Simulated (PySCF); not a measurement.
# BrH5P2Si2: NMR shifts at several levels of theory, part 2 of 2

PySCF 2.14.0. Atoms count from 0. Earlier steps stand in the parts before.

**9. NMR shieldings: KT2/pcSseg-1**

The job: settings as JSON, then the geometry in Å.

```
{"job": {"kind": "nmr", "xc": "KT2", "basis": "pcSseg-1", "pop": false}, "charge": 0, "multiplicity": 1}
Br    -0.532202    -3.580534     1.068459
Si    -0.538354    -1.984888    -0.489529
P     -2.094197    -0.459400     0.159527
Si    -0.142358     0.351300     1.048562
P      1.384934    -0.806523    -0.211200
H     -0.743821    -2.624075    -1.821702
H     -1.848492     0.293545    -1.038952
H     -0.031019    -0.061105     2.476324
H     -0.005077     1.833883     0.935597
H      1.043276     0.002152    -1.348116
```

Level: GIAO KT2/pcSseg-1 NMR shielding, non-relativistic, gas phase.

Log:

```text
coarse grid: 45344 points
cycle   1  E = -3859.1306434105  dE = -8.708e-01  |g| = 5.256e-01  |ddm| = 3.214e+00
cycle   2  E = -3859.1157535611  dE =  1.489e-02  |g| = 3.481e-01  |ddm| = 1.113e+00
cycle   3  E = -3859.1363417110  dE = -2.059e-02  |g| = 2.296e-01  |ddm| = 9.719e-01
cycle   4  E = -3859.1533032113  dE = -1.696e-02  |g| = 4.360e-02  |ddm| = 3.911e-01
cycle   5  E = -3859.1537896889  dE = -4.865e-04  |g| = 1.376e-02  |ddm| = 8.214e-02
cycle   6  E = -3859.1538580996  dE = -6.841e-05  |g| = 2.242e-03  |ddm| = 2.611e-02
cycle   7  E = -3859.1538597323  dE = -1.633e-06  |g| = 7.763e-04  |ddm| = 4.337e-03
final grid: 87640 points
cycle   8  E = -3859.1538440895  dE =  2.055e-07  |g| = 1.157e-03  |ddm| = 3.540e-03
cycle   9  E = -3859.1538432515  dE =  8.379e-07  |g| = 1.889e-03  |ddm| = 4.980e-03
cycle  10  E = -3859.1538445638  dE = -1.312e-06  |g| = 1.642e-04  |ddm| = 3.237e-03
cycle  11  E = -3859.1538445712  dE = -7.316e-09  |g| = 2.286e-05  |ddm| = 3.176e-04
cycle  12  E = -3859.1538445713  dE = -1.537e-10  |g| = 4.532e-06  |ddm| = 4.707e-05
converged SCF energy = -3859.1538445713

GIAO shielding tensors (ppm)
atom      isotropic    diamagn.    paramagn.     s11        s22        s33       span
  0 Br    2568.836    3127.496    -558.660   2410.171   2611.976   2684.361    274.190
  1 Si     326.481     880.397    -553.916    261.658    334.353    383.434    121.776
  2 P      463.490     968.557    -505.067    329.109    473.195    588.166    259.057
  3 Si     399.609     881.080    -481.471    374.086    388.690    436.052     61.966
  4 P      463.453     968.512    -505.059    329.477    472.773    588.108    258.631
  5 H       24.364      27.654      -3.290     19.873     23.482     29.738      9.866
  6 H       28.360      29.522      -1.162     25.526     26.833     32.722      7.196
  7 H       25.958      28.298      -2.339     23.337     24.418     30.120      6.783
  8 H       25.859      28.233      -2.374     22.701     23.292     31.584      8.884
  9 H       28.372      29.488      -1.116     25.541     26.851     32.726      7.185
```

Run time: 18 s. Hardware: 1 thread of Arm Neoverse V2, shared host; peak memory 0.94 GiB.

Key values: δ Br0 8, Si1 34.6, Si3 -38.6, P2 -138.0, H5 6.81, H8 5.32 ppm (means over like atoms).

**10. Shielding tensors: KT3/pcSseg-1**

Settings changed since step 9:

```diff
@@ -1,2 +1,2 @@
-{"job": {"kind": "nmr", "xc": "KT2", "basis": "pcSseg-1", "pop": false}, "charge": 0, "multiplicity": 1}
+{"job": {"kind": "nmr", "xc": "KT3", "basis": "pcSseg-1", "pop": false}, "charge": 0, "multiplicity": 1}
 Br    -0.532202    -3.580534     1.068459
```

Method: GIAO KT3/pcSseg-1 NMR shielding, non-relativistic, gas phase.

Log:

```text
coarse grid: 45344 points
cycle   1  E = -3857.5318491561  dE = -8.912e-01  |g| = 5.140e-01  |ddm| = 3.247e+00
cycle   2  E = -3857.5168012127  dE =  1.505e-02  |g| = 3.483e-01  |ddm| = 1.123e+00
cycle   3  E = -3857.5386520516  dE = -2.185e-02  |g| = 2.338e-01  |ddm| = 9.736e-01
cycle   4  E = -3857.5558070404  dE = -1.715e-02  |g| = 4.128e-02  |ddm| = 3.813e-01
cycle   5  E = -3857.5562888922  dE = -4.819e-04  |g| = 1.236e-02  |ddm| = 7.994e-02
cycle   6  E = -3857.5563441220  dE = -5.523e-05  |g| = 2.422e-03  |ddm| = 2.372e-02
cycle   7  E = -3857.5563461002  dE = -1.978e-06  |g| = 7.105e-04  |ddm| = 4.551e-03
final grid: 87640 points
cycle   8  E = -3857.5563213873  dE =  5.666e-08  |g| = 9.649e-04  |ddm| = 3.806e-03
cycle   9  E = -3857.5563208631  dE =  5.242e-07  |g| = 1.523e-03  |ddm| = 4.012e-03
cycle  10  E = -3857.5563217132  dE = -8.501e-07  |g| = 1.472e-04  |ddm| = 2.578e-03
cycle  11  E = -3857.5563217186  dE = -5.364e-09  |g| = 2.117e-05  |ddm| = 2.724e-04
cycle  12  E = -3857.5563217187  dE = -1.382e-10  |g| = 5.739e-06  |ddm| = 4.432e-05
converged SCF energy = -3857.5563217187

GIAO shielding tensors (ppm)
atom      isotropic    diamagn.    paramagn.     s11        s22        s33       span
  0 Br    2580.918    3128.091    -547.172   2426.300   2599.811   2716.644    290.344
  1 Si     335.489     879.677    -544.188    272.416    341.536    392.515    120.099
  2 P      473.173     968.406    -495.233    350.806    483.626    585.087    234.281
  3 Si     403.155     880.396    -477.241    379.723    394.183    435.559     55.835
  4 P      473.181     968.360    -495.180    351.172    483.299    585.071    233.899
  5 H       24.808      27.858      -3.050     20.338     23.863     30.224      9.886
  6 H       28.777      29.851      -1.074     25.805     27.194     33.332      7.527
  7 H       26.358      28.535      -2.177     23.641     24.864     30.569      6.928
  8 H       26.246      28.552      -2.306     23.120     23.650     31.968      8.848
  9 H       28.789      29.833      -1.044     25.818     27.212     33.336      7.518
```

It took 18 s on 1 thread of Arm Neoverse V2, shared host; peak memory 0.94 GiB.

In short: δ Br0 -34, Si1 30.0, Si3 -37.6, P2 -140.8, H5 6.51, H8 5.07 ppm (means over like atoms).

**11. NMR shieldings: B97-D/pcSseg-1**

Settings changed since step 10:

```diff
@@ -1,2 +1,2 @@
-{"job": {"kind": "nmr", "xc": "KT3", "basis": "pcSseg-1", "pop": false}, "charge": 0, "multiplicity": 1}
+{"job": {"kind": "nmr", "xc": "B97-D", "basis": "pcSseg-1", "pop": false}, "charge": 0, "multiplicity": 1}
 Br    -0.532202    -3.580534     1.068459
```

With the program's defaults for keys left out, this is: GIAO B97-D/pcSseg-1 NMR shielding, non-relativistic, gas phase.

Log:

```text
coarse grid: 45344 points
cycle   1  E = -3839.8803401802  dE = -9.025e-01  |g| = 6.517e-01  |ddm| = 3.252e+00
cycle   2  E = -3839.8585407621  dE =  2.180e-02  |g| = 4.264e-01  |ddm| = 1.154e+00
cycle   3  E = -3839.8835799529  dE = -2.504e-02  |g| = 2.861e-01  |ddm| = 1.084e+00
cycle   4  E = -3839.9097699634  dE = -2.619e-02  |g| = 4.881e-02  |ddm| = 4.618e-01
cycle   5  E = -3839.9102078815  dE = -4.379e-04  |g| = 1.618e-02  |ddm| = 8.237e-02
cycle   6  E = -3839.9102995884  dE = -9.171e-05  |g| = 2.681e-03  |ddm| = 3.142e-02
cycle   7  E = -3839.9103018470  dE = -2.259e-06  |g| = 1.011e-03  |ddm| = 5.324e-03
final grid: 87640 points
cycle   8  E = -3839.9101708727  dE =  2.951e-07  |g| = 1.499e-03  |ddm| = 5.245e-03
cycle   9  E = -3839.9101693540  dE =  1.519e-06  |g| = 2.503e-03  |ddm| = 6.827e-03
cycle  10  E = -3839.9101717155  dE = -2.362e-06  |g| = 1.458e-04  |ddm| = 4.392e-03
cycle  11  E = -3839.9101717233  dE = -7.756e-09  |g| = 3.792e-05  |ddm| = 3.274e-04
cycle  12  E = -3839.9101717236  dE = -3.220e-10  |g| = 9.188e-06  |ddm| = 6.245e-05
converged SCF energy = -3839.9101717236

GIAO shielding tensors (ppm)
atom      isotropic    diamagn.    paramagn.     s11        s22        s33       span
  0 Br    2555.972    3126.139    -570.167   2388.553   2572.865   2706.497    317.944
  1 Si     307.892     878.515    -570.624    244.031    314.236    365.409    121.378
  2 P      446.051     967.784    -521.734    318.848    457.329    561.974    243.126
  3 Si     379.807     879.598    -499.791    354.832    371.548    413.039     58.207
  4 P      446.044     967.809    -521.765    319.196    456.995    561.940    242.744
  5 H       24.800      27.812      -3.012     20.371     23.865     30.164      9.792
  6 H       28.854      30.252      -1.397     25.973     27.302     33.288      7.315
  7 H       26.391      28.757      -2.366     23.754     24.849     30.571      6.817
  8 H       26.262      28.793      -2.531     23.128     23.717     31.942      8.815
  9 H       28.866      30.248      -1.382     25.986     27.320     33.292      7.305
```

It took 19 s on 1 thread of Arm Neoverse V2, shared host; peak memory 0.94 GiB.

Key values: δ Br0 -37, Si1 39.3, Si3 -32.6, P2 -138.2, H5 6.61, H8 5.15 ppm (means over like atoms).

**12. Nuclear shieldings: B3LYP/pcSseg-1**

Settings changed since step 11:

```diff
@@ -1,2 +1,2 @@
-{"job": {"kind": "nmr", "xc": "B97-D", "basis": "pcSseg-1", "pop": false}, "charge": 0, "multiplicity": 1}
+{"job": {"kind": "nmr", "xc": "B3LYP", "basis": "pcSseg-1", "pop": false}, "charge": 0, "multiplicity": 1}
 Br    -0.532202    -3.580534     1.068459
```

With the program's defaults for keys left out, this is: GIAO B3LYP/pcSseg-1 NMR shielding, non-relativistic, gas phase.

Log:

```text
coarse grid: 45344 points
cycle   1  E = -3838.6792750512  dE = -8.948e-01  |g| = 7.515e-01  |ddm| = 3.248e+00
cycle   2  E = -3838.6736686141  dE =  5.606e-03  |g| = 4.562e-01  |ddm| = 9.230e-01
cycle   3  E = -3838.7022710522  dE = -2.860e-02  |g| = 1.772e-01  |ddm| = 7.534e-01
cycle   4  E = -3838.7118294699  dE = -9.558e-03  |g| = 4.341e-02  |ddm| = 2.889e-01
cycle   5  E = -3838.7121911197  dE = -3.616e-04  |g| = 7.437e-03  |ddm| = 5.571e-02
cycle   6  E = -3838.7122065791  dE = -1.546e-05  |g| = 1.411e-03  |ddm| = 1.361e-02
cycle   7  E = -3838.7122071998  dE = -6.207e-07  |g| = 4.659e-04  |ddm| = 3.023e-03
final grid: 87640 points
cycle   8  E = -3838.7121575000  dE = -4.297e-08  |g| = 5.646e-04  |ddm| = 3.135e-03
cycle   9  E = -3838.7121574156  dE =  8.434e-08  |g| = 7.395e-04  |ddm| = 2.217e-03
cycle  10  E = -3838.7121576095  dE = -1.938e-07  |g| = 5.398e-05  |ddm| = 1.274e-03
cycle  11  E = -3838.7121576101  dE = -6.048e-10  |g| = 8.942e-06  |ddm| = 7.490e-05
converged SCF energy = -3838.7121576101

GIAO shielding tensors (ppm)
atom      isotropic    diamagn.    paramagn.     s11        s22        s33       span
  0 Br    2595.816    3124.072    -528.256   2432.565   2613.739   2741.145    308.580
  1 Si     298.272     877.604    -579.332    236.569    305.643    352.604    116.034
  2 P      444.779     967.085    -522.306    315.482    457.058    561.797    246.315
  3 Si     371.482     878.646    -507.163    344.838    363.850    405.758     60.919
  4 P      444.783     967.043    -522.260    315.853    456.747    561.750    245.897
  5 H       24.935      27.767      -2.832     20.441     23.974     30.390      9.949
  6 H       29.054      30.409      -1.355     26.050     27.381     33.730      7.680
  7 H       26.400      28.648      -2.248     23.658     24.818     30.724      7.067
  8 H       26.307      28.661      -2.353     23.102     23.688     32.132      9.030
  9 H       29.066      30.364      -1.298     26.064     27.400     33.734      7.670
```

Wall time 16 s (1 thread of Arm Neoverse V2, shared host); peak memory 0.88 GiB.

Key values: δ Br0 -51, Si1 39.6, Si3 -33.6, P2 -147.4, H5 6.45, H8 5.08 ppm (means over like atoms).

**13. Side by side: NMR shifts**

Shifts (ppm) of some atoms, chosen among heavy atoms and hydrogens apart, means over like atoms, with basis size and wall time:

| run | H5 | H8 | H6 | Br0 | Si1 | Si3 | P2 | functions | time |
| --- | --- | --- | --- | --- | --- | --- | --- | --- | --- |
| HF/pcSseg-1 | 5.71 | 4.67 | 1.41 | -154 | 23.2 | -34.7 | -193.9 | 162 | 9.2 s |
| LDA/pcSseg-1 | 7.20 | 5.63 | 3.04 | 57 | 47.3 | -37.2 | -149.5 | 162 | 15 s |
| PBE/pcSseg-1 | 6.86 | 5.36 | 2.72 | 0 | 37.2 | -38.1 | -150.8 | 162 | 19 s |
| BLYP/pcSseg-1 | 6.71 | 5.21 | 2.59 | -17 | 42.3 | -34.1 | -130.4 | 162 | 18 s |
| BP86/pcSseg-1 | 6.85 | 5.35 | 2.72 | -2 | 39.7 | -36.0 | -146.0 | 162 | 18 s |
| OPBE/pcSseg-1 | 6.70 | 5.27 | 2.59 | -32 | 27.2 | -40.0 | -169.8 | 162 | 17 s |
| KT2/pcSseg-1 | 6.81 | 5.32 | 2.81 | 8 | 34.6 | -38.6 | -138.0 | 162 | 18 s |
| KT3/pcSseg-1 | 6.51 | 5.07 | 2.54 | -34 | 30.0 | -37.6 | -140.8 | 162 | 18 s |
| B97-D/pcSseg-1 | 6.61 | 5.15 | 2.55 | -37 | 39.3 | -32.6 | -138.2 | 162 | 19 s |
| B3LYP/pcSseg-1 | 6.45 | 5.08 | 2.32 | -51 | 39.6 | -33.6 | -147.4 | 162 | 16 s |

**14. Results**

This closing draws on all 2 parts.

| quantity | value |
| --- | --- |
| point group | Cs |
| rotational constants (main isotopes) | 1.84, 0.86, 0.72 GHz |
| 1H shifts against TMS (HF/pcSseg-1, means over atoms taken as alike) | 5.71, 4.67, 4.67, 1.41 ppm |
| 79Br shifts against HBr (HF/pcSseg-1) | -154 ppm |
| 29Si shifts against TMS (HF/pcSseg-1) | 23.2, -34.7 ppm |
| 31P shifts against H3PO4 (HF/pcSseg-1, means over atoms taken as alike) | -193.9 ppm |
| range of the shift of Br0 | -154 to 57 ppm |

What this shows: Single values in the summary come from the first run of each kind that ended normally (HF/pcSseg-1), which need not be the best level. Relaxing lowered the energy by 0.245 eV in 19 steps; the close pair that moved most is P4–H9, from 1.364 to 1.436 Å. At HF/pcSseg-1: Shielding is most anisotropic at Br0 (span 226 ppm, paramagnetic term -339 ppm). Across the 10 runs the shift of Br0 moves most, between -154 (HF/pcSseg-1) and 57 ppm (LDA/pcSseg-1). Spin-orbit coupling is left out, which matters for shieldings and couplings at and beside the heavy atoms.
